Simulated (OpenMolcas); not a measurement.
**A workflow on As2 (SMILES [As]#[As])**

Aim: a single-point energy (HF/cc-pVDZ-DK), then the energy (CASSCF(4,4)/cc-pVDZ-DK), then the energy (CASPT2(4,4)/cc-pVDZ-DK) of As2. 

The calculation is run with OpenMolcas 26.06.

### 1 The structure to begin with

As2 has 2 atoms, charge 0, and is taken as a singlet. As SMILES, `[As]#[As]`. Geometry: a GFN2-xTB relaxation, a rough one for these elements and not checked as a minimum.

Bond lengths: As1–As2 2.094 Å.

### 2 A single-point energy at HF/cc-pVDZ-DK (DKH2, RICD fitting) (run 1)

Contents of step1.input:

```
* As2 Hartree-Fock
>>> EXPORT MOLCAS_PRINT=2
&GATEWAY
COORD
2
angstrom
As       0.000000       0.000000       0.000000
As       0.000000       0.000000       2.093970
BASIS
cc-pVDZ-DK
GROUP
NoSym
RICD
&SEWARD
RELATIVISTIC
R02E00
&SCF
PRORBITALS
1 1
```

Run with:

```sh
$ export MOLCAS_MEM=1860
$ pymolcas step1.input > step1.log
```

Log:

```text
--- Start Module: gateway ---
[...]
--- Stop Module: gateway /rc=_RC_ALL_IS_WELL_ ---
--- Start Module: seward ---
[...]
      Basis functions           54
--- Stop Module: seward /rc=_RC_ALL_IS_WELL_ ---
--- Start Module: scf ---
[...]
       Convergence after   9 Iterations
[...]
::    Total SCF energy                              -4517.7184279868
[...]
      Total spin, S                                     0.0000000000
[...]
      Total electronic charge=   66.000000
      Total            charge=   -0.000000
[...]
      Dipole Moment (debye):
      Origin of the operator (angstrom)=    0.0000    0.0000    1.0470
                   X= -2.3462E-12               Y= -5.0042E-12               Z= -7.8091E-08           Total=  7.8091E-08
      Quadrupole Moment (debye*angstrom):
[...]
--- Stop Module: scf /rc=_RC_ALL_IS_WELL_ ---
[...]
```

It took 2.2 s on 1 thread of Arm Neoverse V1, shared host; peak memory 0.083 GiB.

### 3 The energy at CASSCF(4,4)/cc-pVDZ-DK (DKH2, RICD fitting) (run 2)

Contents of step2.input:

```
&GATEWAY
COORD
2
angstrom
As       0.000000       0.000000       0.000000
As       0.000000       0.000000       2.093970
BASIS=cc-pVDZ-DK
GROUP=NoSym
RICD
&SEWARD
RELATIVISTIC=R02E00
&RASSCF
FILEORB=$CurrDir/step1.ScfOrb
SPIN=1
NACTEL=4 0 0
INACTIVE=31
RAS2=4
ORBLISTING=Nothing
ORBAPPEAR=Compact
```

Run with:

```sh
$ export MOLCAS_MEM=1860
$ pymolcas step2.input > step2.log
```

Log:

```text
--- Start Module: gateway ---
[...]
--- Stop Module: gateway /rc=_RC_ALL_IS_WELL_ ---
--- Start Module: seward ---
[...]
      Basis functions           54
--- Stop Module: seward /rc=_RC_ALL_IS_WELL_ ---
--- Start Module: rasscf ---
[...]
      Number of active orbitals                  4
[...]
      Spin quantum number                      0.0
[...]
      Active orbitals                            4
[...]
      Number of CSFs                            20
[...]
      Number of root(s) required                 1
[...]
      Convergence after 10 iterations
[...]
      printout of CI-coefficients larger than  0.05 for root  1
      energy=   -4517.778156
      conf/sym  1111     Coeff  Weight
             1  2200  -0.94083 0.88517
             8  2002   0.19231 0.03698
            10  udud  -0.16540 0.02736
            12  0220   0.19231 0.03698
            15  uudd   0.07782 0.00606
            20  0022  -0.07710 0.00594
      Natural orbitals and occupation numbers for root  1
      sym 1:   1.879220   1.879220   0.120780   0.120780
      ************************************************************************************************************************
      *                                                    Final results                                                     *
[...]
::    RASSCF root number  1 Total energy:  -4517.77815609
[...]
      Total electronic charge=   66.000000
      Total            charge=   -0.000000
[...]
      Dipole Moment (debye):
      Origin of the operator (angstrom)=    0.0000    0.0000    1.0470
                   X= -7.3519E-13               Y= -1.7154E-12               Z= -1.6526E-10           Total=  1.6527E-10
      Quadrupole Moment (debye*angstrom):
[...]
--- Stop Module: rasscf /rc=_RC_ALL_IS_WELL_ ---
[...]
```

Run time: 2.7 s. Hardware: 1 thread of Arm Neoverse V1, shared host; peak memory 0.083 GiB.

### 4 The energy at CASPT2(4,4)/cc-pVDZ-DK (DKH2, RICD fitting, ipea shift 0.25 Eh, pt2 variant SS) (run 3)

Contents of step3.inp:

```
&GATEWAY
COORD
2
angstrom
As       0.000000       0.000000       0.000000
As       0.000000       0.000000       2.093970
BASIS=cc-pVDZ-DK
GROUP=NoSym
RICD
&SEWARD
RELATIVISTIC=R02E00
&RASSCF
FILEORB=$CurrDir/step2.RasOrb
SPIN=1
NACTEL=4 0 0
INACTIVE=31
RAS2=4
ORBLISTING=Nothing
ORBAPPEAR=Compact
&CASPT2
IMAGINARY=0.2
```

Run with:

```sh
$ export MOLCAS_MEM=1860
$ pymolcas step3.inp > step3.log
```

Log:

```text
--- Start Module: gateway ---
[...]
--- Stop Module: gateway /rc=_RC_ALL_IS_WELL_ ---
[...]
      Basis functions           54
[...]
--- Start Module: rasscf ---
[...]
      Number of active orbitals                  4
[...]
      Spin quantum number                      0.0
[...]
      Active orbitals                            4
[...]
      Number of CSFs                            20
[...]
      Number of root(s) required                 1
[...]
      Convergence after  4 iterations
[...]
      printout of CI-coefficients larger than  0.05 for root  1
      energy=   -4517.778156
      conf/sym  1111     Coeff  Weight
             1  2200  -0.94083 0.88517
             8  2002   0.19234 0.03699
            10  udud  -0.16546 0.02738
            12  0220   0.19234 0.03699
            15  uudd   0.07782 0.00606
            20  0022  -0.07710 0.00594
      Natural orbitals and occupation numbers for root  1
      sym 1:   1.879221   1.879221   0.120779   0.120779
      ************************************************************************************************************************
      *                                                    Final results                                                     *
[...]
::    RASSCF root number  1 Total energy:  -4517.77815609
[...]
      Total electronic charge=   66.000000
      Total            charge=   -0.000000
[...]
      Dipole Moment (debye):
      Origin of the operator (angstrom)=    0.0000    0.0000    1.0470
                   X= -7.3178E-13               Y= -1.7068E-12               Z= -6.7794E-11           Total=  6.7820E-11
      Quadrupole Moment (debye*angstrom):
[...]
--- Stop Module: rasscf /rc=_RC_ALL_IS_WELL_ ---
--- Start Module: caspt2 ---
[...]
      E2 (Variational):          -0.1498476667
      Total energy:           -4517.9280037539
[...]
      Reference weight:           0.92275
[...]
::    CASPT2 Root  1     Total energy:  -4517.92800375
[...]
--- Stop Module: caspt2 /rc=_RC_ALL_IS_WELL_ ---
[...]
```

Run time: 2.5 s. Hardware: 1 thread of Arm Neoverse V1, shared host; peak memory 0.083 GiB.

### 5 What came out

| quantity | value |
| --- | --- |
| run 1, HF/cc-pVDZ-DK: total energy | -4517.71843 Eh |
| run 1, HF/cc-pVDZ-DK: dipole moment | 0.00 D |
| run 1, HF/cc-pVDZ-DK: HOMO energy | -9.16 eV |
| run 1, HF/cc-pVDZ-DK: LUMO energy | 0.46 eV |
| run 1, HF/cc-pVDZ-DK: HOMO–LUMO gap | 9.62 eV |
| run 2, CASSCF(4,4)/cc-pVDZ-DK: total energy | -4517.77816 Eh |
| run 2, CASSCF(4,4)/cc-pVDZ-DK: dipole moment (CASSCF density) | 0.00 D |
| run 3, CASPT2(4,4)/cc-pVDZ-DK: total energy | -4517.92800 Eh |
| run 3, CASPT2(4,4)/cc-pVDZ-DK: dipole moment (CASSCF density) | 0.00 D |
